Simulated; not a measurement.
# TaF: a trial structure relaxed, part 3 of 4

Aim: relax TaF from this start, tungsten carbide type (P-6m2, No. 187), and see where it ends.

DFT PBE, scalar-relativistic, plane waves, PAW.

## (4) Full relaxation (candidate A)

File input.yaml:

```yaml
crystal:
  lattice:
    - [2.7712214419, 0.0, 0.0]
    - [-1.3856107209, 2.3999481682, 0.0]
    - [0.0, 0.0, 4.1491510433]
  atoms:
    - { symbol: Ta, position: [0.0, 0.0, 0.0] }
    - { symbol: F, position: [0.6666666667, 0.3333333333, 0.5] }
basis:
  ecutwfc: 420
kpoints:
  mp_grid: { grid: [24, 24, 14] }
hamiltonian:
  xc: pbe
scf:
  occupations: { method: gaussian, width: 0.1 }
output:
  forces: true
  stress: true
  eigenvalues: true
  write_density: true
  write_potential: true
  elf: true
  volumetric_format: npy
relax:
  adjacent_minimum: "off"
  f_tol: 0.01
  max_steps: 80
  cell: { stress_tol: 0.05 }
```

On the command line:

```bash
$ dft run input.yaml --threads 1 --pin off --max-ram 2560MiB --backend cpu --events-out ev --progress --plain --runs-dir out
```

Output:

```text
Warning: RAYON_NUM_THREADS=1 ignored (pool sized by the plan → 1); use --threads N
Engine: dft, aarch64-unknown-linux-gnu
Pseudopotentials: kind: paw
Pseudopotential: Ta, paw, valence charge 13, recommended cutoff 420 eV (normal), Ta.paw
Pseudopotential: F, paw, valence charge 7, recommended cutoff 420 eV (normal), F.paw
Functional definition: PBE
  parameter kappa = 0.804
  parameter beta = 0.06672455060314922
  exchange = pbe_x(kappa = kappa, mu = beta*pi^2/3)
  correlation = pbe_c(beta = beta)
Crystal: 2 atoms, lattice volume = 27.595 Å³
Basis set: ecut = 420 eV, 565 PW (Γ), exchange–correlation on 40×40×60 points (8 copies of the dense FFT grid, shifted against one another)
Bands: 14, of which v1, the nominal top of the filled ones, is band 10 counted from 1 (9 counted from 0)
Symmetry: 12 space group operations
Space group: P-6m2 (ITA 187), of the structure as read, at distance tolerance 3.0e-5 Å
k-points: 488 of 8064 (time reversal used)
Non-local potential: Ta, projectors of the file, l = 0: 3, l = 1: 2, l = 2: 2, l = 3: 1
Non-local potential: F, projectors of the file, l = 0: 2, l = 1: 2, l = 2: 1
PAW form: soft (Blöchl's): semilocal exchange-correlation on the pseudo side does not see the compensation charge
PAW one-centre angular grid: Ta, 590 points (default); XC on 64 Gauss nodes
PAW one-centre angular grid: F, 110 points (default); XC on 64 Gauss nodes
Initial density: superposition of atomic densities (neutral atoms: chi_scale 0, normalization atom), corrected by the library's trained network
Initial wavefunctions: pseudopotential atomic-orbital guess
Functional: x = pbe(κ = 0.804, μ = 0.2195149727645171), c = pbe(β = 0.06672455060314922)
SCF iter   1: F=—  HF=-10738.847340 eV  |F-HF|=—  |Δ(HF+E_count)|=         —  Δρ=1.39e-2  dr2=1.70e-2  ethr=1.77e-3  ⟨swp⟩=5.4  Hψ=34653  notcnv=0
preconditioner: auto → none  [metal: Δε(μ)=0.002 eV  Ē_g=7.761 eV  σ=0.100 eV  W_gap=0.01  n_scr=2 (ndim 8)  ℏωp=22.4 eV  f_vac=0.000  D(μ)=1.44/eV (n_scr^D=22)  sad-step TF]
SCF iter   2: F=—  HF=-10738.848112 eV  |F-HF|=—  |Δ(HF+E_count)|=   7.72e-4  Δρ=7.75e-3  dr2=5.72e-3  ethr=8.49e-5  ⟨swp⟩=1.1  Hψ=10983  notcnv=0
SCF iter   3: F=—  HF=-10738.849378 eV  |F-HF|=—  |Δ(HF+E_count)|=   1.27e-3  Δρ=9.51e-4  dr2=1.79e-4  ethr=2.86e-5  ⟨swp⟩=2.0  Hψ=10687  notcnv=0
SCF iter   4: F=—  HF=-10738.849352 eV  |F-HF|=—  |Δ(HF+E_count)|=   2.67e-5  Δρ=2.18e-4  dr2=6.43e-6  ethr=8.95e-7  ⟨swp⟩=2.0  Hψ=9585  notcnv=0
SCF iter   5: F=—  HF=-10738.849329 eV  |F-HF|=—  |Δ(HF+E_count)|=   2.28e-5  Δρ=4.16e-5  dr2=1.90e-7  ethr=3.21e-8  ⟨swp⟩=2.1  Hψ=10509  notcnv=0
SCF iter   6: F=-10738.849329 eV  HF=-10738.849329 eV  |F-HF|=2.84e-9  |Δ(HF+E_count)|=   1.53e-8  Δρ=7.45e-6  dr2=7.94e-9  ethr=5.00e-10  ⟨swp⟩=9.4  Hψ=46899  notcnv=0
SCF 1 converged in 6 iterations: F = -10738.849329 eV  dr2 = 7.94e-9
relax step   1: F+E_penalty+E_count = -10738.84932882 eV  Δ(F+E_penalty+E_count) = +0.000e0 eV  max|allowed force component| = 8.327e-17 eV/Å  Δτ_max = 0.0000 Å  P = +2.175 GPa  Ω = 27.595 Å³  (6 SCF iters, dr2 threshold 1.00e-7 eV, accepted)
Crystal: 2 atoms, lattice volume = 28.434 Å³
Basis set: ecut = 420 eV, 577 PW (Γ), exchange–correlation on 40×40×60 points (8 copies of the dense FFT grid, shifted against one another)
Initial density: handed on by an earlier stage of this run
Initial wavefunctions: those handed on with the density
iter 1 solved again at ethr=1.65e-4 eV; its pass at ethr=3.10e-3 eV (dr2=3.30e-2 eV) is discarded
SCF iter   1: F=—  HF=-10738.852456 eV  |F-HF|=—  |Δ(HF+E_count)|=         —  Δρ=8.10e-3  dr2=3.33e-2  ethr=1.65e-4  ⟨swp⟩=1.0  Hψ=44822  notcnv=0
preconditioner: auto → none  [metal: Δε(μ)=0.012 eV  Ē_g=7.710 eV  σ=0.100 eV  W_gap=0.07  n_scr=8 (ndim 8)  ℏωp=22.0 eV  f_vac=0.000  D(μ)=1.60/eV (n_scr^D=22)]
SCF iter   2: F=—  HF=-10738.844382 eV  |F-HF|=—  |Δ(HF+E_count)|=   8.07e-3  Δρ=2.27e-3  dr2=2.98e-3  ethr=1.65e-4  ⟨swp⟩=1.1  Hψ=6901  notcnv=0
SCF iter   3: F=—  HF=-10738.843447 eV  |F-HF|=—  |Δ(HF+E_count)|=   9.35e-4  Δρ=7.61e-4  dr2=1.91e-4  ethr=1.49e-5  ⟨swp⟩=1.2  Hψ=9887  notcnv=0
SCF iter   4: F=—  HF=-10738.843373 eV  |F-HF|=—  |Δ(HF+E_count)|=   7.41e-5  Δρ=2.12e-4  dr2=7.27e-6  ethr=9.55e-7  ⟨swp⟩=1.9  Hψ=9235  notcnv=0
SCF iter   5: F=—  HF=-10738.843371 eV  |F-HF|=—  |Δ(HF+E_count)|=   1.36e-6  Δρ=3.76e-5  dr2=2.61e-7  ethr=3.64e-8  ⟨swp⟩=2.0  Hψ=8942  notcnv=0
SCF iter   6: F=-10738.843371 eV  HF=-10738.843371 eV  |F-HF|=1.56e-9  |Δ(HF+E_count)|=   1.30e-8  Δρ=5.62e-6  dr2=3.53e-9  ethr=1.00e-9  ⟨swp⟩=9.5  Hψ=44127  notcnv=0
SCF 2 converged in 6 iterations: F = -10738.843371 eV  dr2 = 3.53e-9
relax step   2: F+E_penalty+E_count = -10738.84337120 eV  Δ(F+E_penalty+E_count) = +5.958e-3 eV  max|allowed force component| = 5.320e-17 eV/Å  Δτ_max = 0.0000 Å  P = -2.455 GPa  Ω = 28.434 Å³  energy of the carried Pulay correction = -2.544e-3 eV  (6 SCF iters, dr2 threshold 2.00e-7 eV, rejected (line search))
Crystal: 2 atoms, lattice volume = 28.018 Å³
iter 1 solved again at ethr=3.82e-5 eV; its pass at ethr=3.10e-3 eV (dr2=7.64e-3 eV) is discarded
SCF iter   1: F=—  HF=-10738.854231 eV  |F-HF|=—  |Δ(HF+E_count)|=         —  Δρ=3.89e-3  dr2=7.18e-3  ethr=3.82e-5  ⟨swp⟩=1.0  Hψ=41330  notcnv=0
preconditioner: auto → none  [metal: Δε(μ)=0.012 eV  Ē_g=7.616 eV  σ=0.100 eV  W_gap=0.07  n_scr=2 (ndim 8)  ℏωp=22.2 eV  f_vac=0.000  D(μ)=1.52/eV (n_scr^D=22)]
SCF iter   2: F=—  HF=-10738.852505 eV  |F-HF|=—  |Δ(HF+E_count)|=   1.73e-3  Δρ=1.16e-3  dr2=6.94e-4  ethr=3.59e-5  ⟨swp⟩=1.0  Hψ=6868  notcnv=0
SCF iter   3: F=—  HF=-10738.852293 eV  |F-HF|=—  |Δ(HF+E_count)|=   2.12e-4  Δρ=3.68e-4  dr2=4.33e-5  ethr=3.47e-6  ⟨swp⟩=1.5  Hψ=7097  notcnv=0
SCF iter   4: F=—  HF=-10738.852257 eV  |F-HF|=—  |Δ(HF+E_count)|=   3.67e-5  Δρ=9.52e-5  dr2=1.44e-6  ethr=2.16e-7  ⟨swp⟩=2.1  Hψ=8644  notcnv=0
SCF iter   5: F=—  HF=-10738.852257 eV  |F-HF|=—  |Δ(HF+E_count)|=   4.27e-7  Δρ=1.64e-5  dr2=4.89e-8  ethr=7.19e-9  ⟨swp⟩=2.0  Hψ=8960  notcnv=0
SCF iter   6: F=—  HF=-10738.852257 eV  |F-HF|=—  |Δ(HF+E_count)|=  8.55e-11  Δρ=2.50e-6  dr2=6.75e-10  ethr=2.44e-10  ⟨swp⟩=2.2  Hψ=8435  notcnv=0
SCF iter   7: F=—  HF=-10738.852257 eV  |F-HF|=—  |Δ(HF+E_count)|=  4.62e-10  Δρ=3.76e-7  dr2=2.18e-11  ethr=3.38e-12  ⟨swp⟩=2.2  Hψ=10600  notcnv=0
SCF iter   8: F=-10738.852257 eV  HF=-10738.852257 eV  |F-HF|=0.00e0  |Δ(HF+E_count)|=    0.00e0  Δρ=4.45e-8  dr2=4.70e-13  ethr=1.00e-12  ⟨swp⟩=5.5  Hψ=26643  notcnv=0
SCF 3 converged in 8 iterations: F = -10738.852257 eV  dr2 = 4.70e-13
relax step   3: F+E_penalty+E_count = -10738.85225709 eV  Δ(F+E_penalty+E_count) = -2.928e-3 eV  max|allowed force component| = 4.163e-17 eV/Å  Δτ_max = 0.0000 Å  P = -0.190 GPa  Ω = 28.018 Å³  energy of the carried Pulay correction = -1.270e-3 eV  (8 SCF iters, accepted)
[... 12 lines left out ...]
relax step   4: F+E_penalty+E_count = -10738.85242017 eV  Δ(F+E_penalty+E_count) = -1.631e-4 eV  max|allowed force component| = 6.939e-17 eV/Å  Δτ_max = 0.0000 Å  P = +0.068 GPa  Ω = 27.964 Å³  energy of the carried Pulay correction = -1.120e-3 eV  (6 SCF iters, dr2 threshold 1.25e-7 eV, accepted)
[... 12 lines left out ...]
relax step   5: F+E_penalty+E_count = -10738.85238950 eV  Δ(F+E_penalty+E_count) = +3.068e-5 eV  max|allowed force component| = 3.238e-17 eV/Å  Δτ_max = 0.0000 Å  P = -0.001 GPa  Ω = 27.980 Å³  energy of the carried Pulay correction = -1.161e-3 eV  (6 SCF iters, accepted)
[... 11 lines left out ...]
relax step   6: F+E_penalty+E_count = -10738.85367975 eV  Δ(F+E_penalty+E_count) = -1.290e-3 eV  max|allowed force component| = 4.626e-17 eV/Å  Δτ_max = 0.0000 Å  P = +0.092 GPa  Ω = 27.980 Å³  stress off target by 1.15e-1 GPa  SCF on the basis re-selected at this cell (its energy is not comparable with the rows above)  (6 SCF iters)
[... 13 lines left out ...]
relax step   7: F+E_penalty+E_count = -10738.85363515 eV  Δ(F+E_penalty+E_count) = +4.461e-5 eV  max|allowed force component| = 9.252e-17 eV/Å  Δτ_max = 0.0000 Å  P = +0.004 GPa  Ω = 27.997 Å³  energy of the carried Pulay correction = -5.053e-5 eV  (6 SCF iters, accepted)
iter 1 solved again at ethr=5.29e-8 eV; its pass at ethr=3.10e-3 eV (dr2=1.06e-5 eV) is discarded
SCF iter   1: F=—  HF=-10738.853709 eV  |F-HF|=—  |Δ(HF+E_count)|=         —  Δρ=5.71e-6  dr2=1.57e-9  ethr=5.29e-8  ⟨swp⟩=3.6  Hψ=54066  notcnv=0
eigensolver tolerance schedule: the retry pair's looser diagonalisation over-reported the residual by 6760.54 of it (diagonalisation noise at 0.13 of the residual, at the tolerance the schedule requests for it); recorded, not acted on — ethr = c·dr2/N_el stays at c = 1.0e-1
preconditioner: auto → none  [metal: Δε(μ)=0.009 eV  Ē_g=7.680 eV  σ=0.100 eV  W_gap=0.05  n_scr=2 (ndim 8)  ℏωp=22.2 eV  f_vac=0.000  D(μ)=1.53/eV (n_scr^D=22)]
SCF iter   2: F=—  HF=-10738.853683 eV  |F-HF|=—  |Δ(HF+E_count)|=   2.61e-5  Δρ=2.33e-6  dr2=2.40e-10  ethr=7.83e-12  ⟨swp⟩=3.0  Hψ=13764  notcnv=0
SCF iter   3: F=—  HF=-10738.853683 eV  |F-HF|=—  |Δ(HF+E_count)|=  3.17e-10  Δρ=7.66e-7  dr2=2.40e-11  ethr=1.20e-12  ⟨swp⟩=2.4  Hψ=9020  notcnv=0
iter 4 did not close the SCF: its close was put off for the readings that it lacked (scf_convergence_deferred on its scf_iter line)
SCF iter   4: F=-10738.853683 eV  HF=-10738.853683 eV  |F-HF|=5.46e-12  |Δ(HF+E_count)|=  4.73e-11  Δρ=7.36e-8  dr2=8.12e-13  ethr=1.00e-12  ⟨swp⟩=1.0  Hψ=6832  notcnv=0
iter 5 did not close the SCF: its close was put off for the readings that it lacked (scf_convergence_deferred on its scf_iter line)
SCF iter   5: F=-10738.853683 eV  HF=-10738.853683 eV  |F-HF|=1.27e-11  |Δ(HF+E_count)|=  3.64e-12  Δρ=1.96e-8  dr2=4.11e-14  ethr=1.00e-12  ⟨swp⟩=1.0  Hψ=6832  notcnv=0
iter 6 did not close the SCF: its close was put off for the readings that it lacked (scf_convergence_deferred on its scf_iter line)
SCF iter   6: F=-10738.853683 eV  HF=-10738.853683 eV  |F-HF|=7.28e-12  |Δ(HF+E_count)|=  9.09e-12  Δρ=7.71e-9  dr2=1.13e-14  ethr=1.00e-12  ⟨swp⟩=1.0  Hψ=6832  notcnv=0
iter 7 did not close the SCF: its close was put off for the readings that it lacked (scf_convergence_deferred on its scf_iter line)
SCF iter   7: F=-10738.853683 eV  HF=-10738.853683 eV  |F-HF|=0.00e0  |Δ(HF+E_count)|=  3.64e-12  Δρ=1.10e-9  dr2=2.14e-16  ethr=1.00e-12  ⟨swp⟩=1.0  Hψ=6832  notcnv=0
SCF iter   8: F=-10738.853683 eV  HF=-10738.853683 eV  |F-HF|=3.64e-12  |Δ(HF+E_count)|=    0.00e0  Δρ=8.43e-10  dr2=1.43e-16  ethr=1.00e-12  ⟨swp⟩=2.0  Hψ=17553  notcnv=0
SCF 8 converged in 8 iterations: F = -10738.853683 eV  dr2 = 1.43e-16
relax step   8: F+E_penalty+E_count = -10738.85368307 eV  Δ(F+E_penalty+E_count) = -4.793e-5 eV  max|allowed force component| = 1.064e-16 eV/Å  Δτ_max = 0.0000 Å  P = +0.006 GPa  Ω = 27.997 Å³  stress off target by 7.40e-3 GPa  SCF on the basis re-selected at this cell (its energy is not comparable with the rows above)  (8 SCF iters)
basis re-selected at this cell: Δ(F+E_penalty+E_count) = -4.793e-5 eV, ΔP = +0.002 GPa vs the last step (what re-selecting the basis moved, of the pressure what is left beyond the Pulay correction that the steps carried, after the strain that the cell walked since its last selection, with what the two solves' SCF thresholds leave and, on support functions, any second-order correction that the steps lacked; it is no measure of the basis error at this ecutwfc). This SCF's stress stands 7.40e-3 GPa from its target on what of the cell is left free (relax.cell.stress_tol is 5.00e-2 GPa) and its largest allowed force component is 1.06e-16 eV/Å (relax.f_tol is 1.00e-2 eV/Å): within both
SCF converged after 8 iterations
Free energy (F): -10738.853683 eV
Harris-Foulkes:  -10738.853683 eV  (|F-HF|=3.64e-12)
Internal energy: -10738.846026 eV  (E = F + TS)
E sigma→0 (E₀):  -10738.849855 eV
Entropy (-TS):   -0.007657 eV (-3.829 meV/atom)
Fermi energy:    14.624797 eV
--- Per-component energies (eV) ---
  E_band       = -149.962399
  E_kinetic    = 572.149796
  E_local      = -1098.041020  (includes V_loc(G=0)·N_el)
  E_nonlocal   = 88.483750
  E_hartree    = 385.313489
  E_xc         = -297.328056
  E_vxc        = -305.118296  (∫ρ·V_xc dr)
  E_paw        = -8596.470671  (= ΣΔE_a)
  E_vpaw       = -178.065819  (= ΣTr[D̂ρ^β])
  E_aug_tail   = 0.002211  (compensation charges beyond the density's cutoff)
  E_ewald      = -1792.955526
  E_smearing   = -0.007657  (= −TS)
  E_closure    = 0.000000  (closes the sum)
  Σ components = -10738.853683   (vs F -10738.853683, Δ=0.00e0)
--- Forces (eV/Å), atoms counted from 1 ---
  atom   1  Ta    -0.00000000    -0.00000000    -0.00000000
  atom   2  F      0.00000000     0.00000000     0.00000000
  max |Σ_I F_I| component: 1.57e-16 eV/Å
--- Stress (GPa, compression-positive) ---
        0.007403       0.000000       0.000000
       -0.000000       0.007403       0.000000
        0.000000       0.000000       0.003591
  P = ⅓ Tr σ = 0.0061 GPa (0.061 kbar)
--- Band table (eV; the first three rows and the last of 488) ---
  k-point 0: bands = ["-53.7295", "-20.6597", "-19.3656", "-19.3656", "-10.5491", "7.3950", "8.5183", "9.4655", "9.4655", "14.1955", "15.1949", "15.1949", "18.5300", "18.5300"]
  k-point 1: bands = ["-53.7295", "-20.6619", "-19.3656", "-19.3656", "-10.5412", "7.1816", "8.7383", "9.4662", "9.4662", "14.2649", "15.1864", "15.1864", "18.5309", "18.5309"]
  k-point 2: bands = ["-53.7295", "-20.6678", "-19.3655", "-19.3655", "-10.5190", "6.7784", "9.1579", "9.4690", "9.4690", "14.4742", "15.1629", "15.1629", "18.5332", "18.5332"]
  k-point 487: bands = ["-53.5793", "-20.4284", "-20.3596", "-20.3494", "-9.9784", "7.3973", "7.7109", "7.8984", "14.0048", "14.6019", "15.1005", "15.2799", "16.7466", "22.7774"]
--- Relaxed structure (6 steps of the walk, 5 accepted, 2 SCFs on fresh bases) ---
  F+E_penalty+E_count = -10738.85368307 eV   max|allowed force component| = 1.064e-16 eV/Å   (the final SCF, on the basis selected at the relaxed cell)
  cell:  # Å, volume = 27.9969 Å³
    - [2.793206282150872, -2.909654562213964e-11, 0.0]
    - [-1.3966031410502378, 2.418987598367488, 0.0]
    - [0.0, 0.0, 4.143550202108092]
  atoms:
    - { symbol: Ta, position: [-3.700743415524894e-17, 1.8724723294336984e-33, 0.0] }
    - { symbol: F, position: [0.6666666666666666, 0.3333333333333333, 0.5] }
```

Wall time 2.7 min (1 thread of Arm Neoverse V2, shared host); peak memory 0.52 GiB.

Step by step:

```csv
step,E - E(step 1) (eV/cell),largest force component (eV/Å),pressure (GPa),volume (Å³)
1,0.0000,0.0000,2.17,27.60
2,0.0060,0.0000,-2.45,28.43
3,-0.0029,0.0000,-0.19,28.02
4,-0.0031,0.0000,0.07,27.96
5,-0.0031,0.0000,0.00,27.98
6,-0.0044,0.0000,0.09,27.98
7,-0.0043,0.0000,0.00,28.00
8,-0.0044,0.0000,0.01,28.00
```

Step 1 is the start. Steps 6, 8 each repeat the geometry before them on a plane-wave basis chosen anew, so the energy can jump there without any move. Step 2 was tried and not accepted.

|  | before | after | change |
| --- | --- | --- | --- |
| a (Å) | 2.771 | 2.793 | +0.8 % |
| b (Å) | 2.771 | 2.793 | +0.8 % |
| c (Å) | 4.149 | 4.144 | -0.1 % |
| volume (Å³/atom) | 13.80 | 14.00 | +1.5 % |
| shortest distance (Å) | 2.620 | 2.625 | +0.2 % |
| space group (0.01 Å) | P-6m2 | P-6m2 | same |

Forces and stress were held to the start's 12 operations: a distortion of lower symmetry was not tested.

Density in a lattice plane of the grid's cell (edges 2.79 and 4.14 Å, at 0.000 of the third edge), which holds Ta.

Ten even steps from ' ' (0.05 e/Å³) to '@' (4.42 e/Å³):
```
%%@@@@%%++::..      ..::++%%@@@@
@@@@%%**--..          ..--**%%@@
##**++--..              ..--++**
--::::..                  ..::::
                                
                                
                                
                                
                ..              
              ......            
                ..              
                                
                                
                                
                                
--::::..                  ..::::
##**++--..              ..--++**
@@@@%%**--..          ..--**%%@@
%%@@@@%%++::..      ..::++%%@@@@
**%%@@%%++--..      ..--++%%@@%%
```
Columns run along the first of these edges and rows up along the second, over one cell in 16 and 20 even steps from the bottom left corner. Atoms in the plane (fractional): Ta at (1.00, 0.00).

ELF in the same plane.

Ten even steps from '0' (0.00) to '9' (0.73):
```
2479864444468974
7899753444357998
9997533343335799
7754222333222457
2211111222111112
0000011121110000
0000123333321000
0001235666532100
0001357888753100
0001367898763100
0001357888753100
0001235666532100
0000123333321000
0000011121110000
2211111222111112
7754222333222457
9997533343335799
7899753444357998
2479864444468974
0158864343468851
```
Columns run along the first of these edges and rows up along the second, over one cell in 16 and 20 even steps from the bottom left corner. Atoms in the plane (fractional): Ta at (1.00, 0.00).

Both are smooth fields of the valence electrons: close to the nuclei they are not physical.

Outside the cores ELF peaks at 0.82 in the shell around F, 0.6 Å from F; 0.60 between the atoms, 1.7 Å from Ta.

## (5) Changing settings: ecutwfc 700 eV, mp_grid.grid [12, 12, 7], mp_grid.shift [0.5, 0.5, 0.5]

File input.yaml:

```yaml
crystal:
  lattice:
    - [2.7932062822, 0.0, 0.0]
    - [-1.3966031411, 2.4189875984, 0.0]
    - [0.0, 0.0, 4.1435502021]
  atoms:
    - { symbol: Ta, position: [0.0, 0.0, 0.0] }
    - { symbol: F, position: [0.6666666667, 0.3333333333, 0.5] }
basis:
  ecutwfc: "700 eV"
kpoints:
  mp_grid: { grid: [12, 12, 7], shift: [0.5, 0.5, 0.5] }
hamiltonian:
  xc: pbe
scf:
  occupations: { method: gaussian, width: 0.1 }
output:
  forces: true
  eigenvalues: true
  stress: true
```

On the command line:

```bash
$ dft run input.yaml --threads 1 --pin off --max-ram 2560MiB --backend cpu --events-out ev --progress --plain --runs-dir out
```

Output (excerpt; [...] marks lines left out):

```text
Warning: crystal.symmetry: narrowed to the stabiliser of the k-point mesh — unitary ops 12 → 4; excluded 8 operations that carry a point of the 12×12×7 mesh (shift [0.5, 0.5, 0.5]) off the mesh (the run samples exactly the mesh kpoints.mp_grid names, as under crystal.symmetry.detect: [...]
Warning: RAYON_NUM_THREADS=1 ignored (pool sized by the plan → 1); use --threads N
[...]
Pseudopotentials: kind: paw
Pseudopotential: Ta, paw, valence charge 13, recommended cutoff 420 eV (normal), Ta.paw
Pseudopotential: F, paw, valence charge 7, recommended cutoff 420 eV (normal), F.paw
[...]
Entropy (-TS):   -0.008250 eV (-4.125 meV/atom)
Fermi energy:    14.629686 eV
[...]
--- Forces (eV/Å), atoms counted from 1 ---
  atom   1  Ta    -0.01157291     0.00668162     0.00000000
  atom   2  F      0.01158991    -0.00669144    -0.00000000
[...]
--- Stress (GPa, compression-positive) ---
       -0.303415       0.010589       0.000000
        0.010589      -0.291188      -0.000000
        0.000000      -0.000000       0.073103
  P = ⅓ Tr σ = -0.1738 GPa (-1.738 kbar)
--- Band table (eV; the first three rows and the last of 168) ---
  k-point 0: bands = ["-53.7220", "-20.6479", "-19.4356", "-19.3912", "-10.5080", "7.2099", "8.8486", "9.3960", "9.4525", "14.4528", "14.9495", "15.4014", "18.1136", "18.4454"]
[...]
```

Run time: 9.8 s. Hardware: 1 thread of Arm Neoverse V2, shared host; peak memory 0.42 GiB.

| run | ending | energy change | pressure (GPa) | gap (eV) | force (eV/Å) | cycles | time |
| --- | --- | --- | --- | --- | --- | --- | --- |
| step 4 | converged | 0 | 0.0 | 0.00 | 0.00 | - | 2.7 min |
| variant | converged | -1.9 meV/atom | -0.2 | 0.00 | 0.01 | 6 | 9.8 s |

Changing the cutoff and k-point mesh moves the energy by -1.9 meV/atom. More than one kind of setting changed, and this run alone doesn't tell their shares apart.

## (6) Reference for the rattle test (candidate A)

File input.yaml:

```yaml
crystal:
  lattice:
    - [0.0, 0.0, 4.1435502021]
    - [5.5864125643, -1.0e-10, 0.0]
    - [-2.7932062821, 4.8379751967, 0.0]
  atoms:
    - { symbol: Ta, position: [0.0, 0.5, 0.0] }
    - { symbol: Ta, position: [0.0, 0.5, 0.5] }
    - { symbol: Ta, position: [0.0, 1.0, 0.0] }
    - { symbol: Ta, position: [0.0, 0.0, 0.5] }
    - { symbol: F, position: [0.5, 0.3333333333, 0.1666666667] }
    - { symbol: F, position: [0.5, 0.3333333333, 0.6666666667] }
    - { symbol: F, position: [0.5, 0.8333333333, 0.1666666667] }
    - { symbol: F, position: [0.5, 0.8333333333, 0.6666666667] }
basis:
  ecutwfc: 420
kpoints:
  mp_grid: { grid: [6, 6, 6] }
hamiltonian:
  xc: pbe
scf:
  occupations: { method: gaussian, width: 0.1 }
output:
  forces: true
  stress: true
  eigenvalues: true
```

On the command line:

```bash
$ dft run input.yaml --threads 1 --pin off --max-ram 2560MiB --backend cpu --events-out ev --progress --plain --runs-dir out
```

Output (excerpt; [...] marks lines left out):

```text
[...]
SCF converged after 7 iterations
Free energy (F): -42955.442682 eV
[...]
E sigma→0 (E₀):  -42955.432477 eV
Entropy (-TS):   -0.020409 eV (-2.551 meV/atom)
Fermi energy:    14.619239 eV
[...]
--- Forces (eV/Å), atoms counted from 1 ---
  atom   1  Ta    -0.00000000     0.00000000    -0.00000000
  atom   2  Ta     0.00000000     0.00000000     0.00000000
  atom   3  Ta    -0.00000000     0.00000000    -0.00000000
[...]
  atom   5  F      0.00000000    -0.00000000    -0.00000000
  atom   6  F      0.00000000    -0.00000000    -0.00000000
  atom   7  F      0.00000000    -0.00000000    -0.00000000
  atom   8  F      0.00000000    -0.00000000     0.00000000
[...]
--- Stress (GPa, compression-positive) ---
        0.778031      -0.000000      -0.000000
       -0.000000       0.778031      -0.000000
       -0.000000      -0.000000      -0.105225
  P = ⅓ Tr σ = 0.4836 GPa (4.836 kbar)
--- Band table (eV; the first three rows and the last of 28) ---
[...]
```

Run time: 12 s. Hardware: 1 thread of Arm Neoverse V2, shared host; peak memory 0.37 GiB.

The cell is 4 times the relaxed one, so that distortions of longer period can show.

[end of part 3 of 4]
